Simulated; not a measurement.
This script for the Python package of the program (0.2.0) starts 3 runs on CH₅AlSSi, SMILES [CH2]1[AlH][SiH2]S1. What input does the engine get in each?

`spin.py`
```python
# -*- coding: utf-8 -*-
"""Gap between spin states of CH5AlSSi at one geometry."""

import dft as az

geometry_ang = [
    ("C", [-0.7376, 0.835, -0.6898]),
    ("Al", [1.0637, 0.0948, -0.7213]),
    ("Si", [0.1262, -0.9611, 1.1032]),
    ("S", [-1.5703, 0.1301, 0.7253]),
    ("H", [-1.3176, 0.6208, -1.6587]),
    ("H", [-0.738, 1.9966, -0.5741]),
    ("H", [2.4494, 0.1808, -1.5571]),
    ("H", [0.8204, -0.549, 2.3819]),
    ("H", [-0.0077, -2.3942, 0.9736]),
]
geometry = az.Crystal.molecule()
for symbol, xyz in geometry_ang:
    geometry = geometry.atom(symbol, xyz)

base = geometry.calculation().basis(gaussian="cc-pVDZ").correlation("MP2")
found = {}
for unpaired in [0, 2, 4]:
    r = base.spin("collinear", total=unpaired).run(threads=1).report
    s = unpaired / 2
    found[unpaired] = r["free_energy_ev"]
    print(f"2S+1 = {unpaired + 1}: E = {found[unpaired]:.5f} eV, <S^2> = {abs(r['mean_field']['state']['spin_squared']):.3f} (pure state {s * (s + 1):.2f})")
lowest = min(found, key=found.get)
for unpaired, e in found.items():
    print(f"multiplicity {unpaired + 1}: {(e - found[lowest]):.3f} eV above the lowest")
```

Run 1:
```yaml
crystal:
  periodic: [false, false, false]
  atoms:
    - { symbol: C, position_ang: [-0.7376, 0.835, -0.6898] }
    - { symbol: Al, position_ang: [1.0637, 0.0948, -0.7213] }
    - { symbol: Si, position_ang: [0.1262, -0.9611, 1.1032] }
    - { symbol: S, position_ang: [-1.5703, 0.1301, 0.7253] }
    - { symbol: H, position_ang: [-1.3176, 0.6208, -1.6587] }
    - { symbol: H, position_ang: [-0.738, 1.9966, -0.5741] }
    - { symbol: H, position_ang: [2.4494, 0.1808, -1.5571] }
    - { symbol: H, position_ang: [0.8204, -0.549, 2.3819] }
    - { symbol: H, position_ang: [-0.0077, -2.3942, 0.9736] }
basis:
  gaussian:
    orbitals: cc-pVDZ
magnetization:
  spin_polarized: true
  initial_magnetization: 0.0
correlation:
  method: mp2
```

Run 2, against run 1:
```diff
-  initial_magnetization: 0.0
+  initial_magnetization: 2.0
```

Run 3, against run 1:
```diff
-  initial_magnetization: 0.0
+  initial_magnetization: 4.0
```

```console
$ python spin.py
2S+1 = 1: E = -26382.94193 eV, <S^2> = 0.000 (pure state 0.00)
2S+1 = 3: E = -26379.89645 eV, <S^2> = 2.014 (pure state 2.00)
2S+1 = 5: E = -26374.40611 eV, <S^2> = 6.033 (pure state 6.00)
multiplicity 1: 0.000 eV above the lowest
multiplicity 3: 3.045 eV above the lowest
multiplicity 5: 8.536 eV above the lowest
```

In order: multiplicity 1 (+0.00 eV), multiplicity 3 (+3.05 eV) and multiplicity 5 (+8.54 eV), all at the one geometry.

What to keep in mind:
- Total energies depend on the basis set; only differences at equal settings carry meaning.
- The geometry is a force-field or estimated start, not a minimum of this method, and the basis set is short of its limit. All parts are taken at fixed geometry, without zero-point energy.
- S² is that of the Hartree-Fock reference.
- Run time: 27 s on 1 thread of Arm Neoverse V2, on a shared host, peak memory 0.34 GiB.

(A comment or docstring line of the script was reworded after the run, the code is as it ran; lines on the test bed's own set-up are left out of the output.)
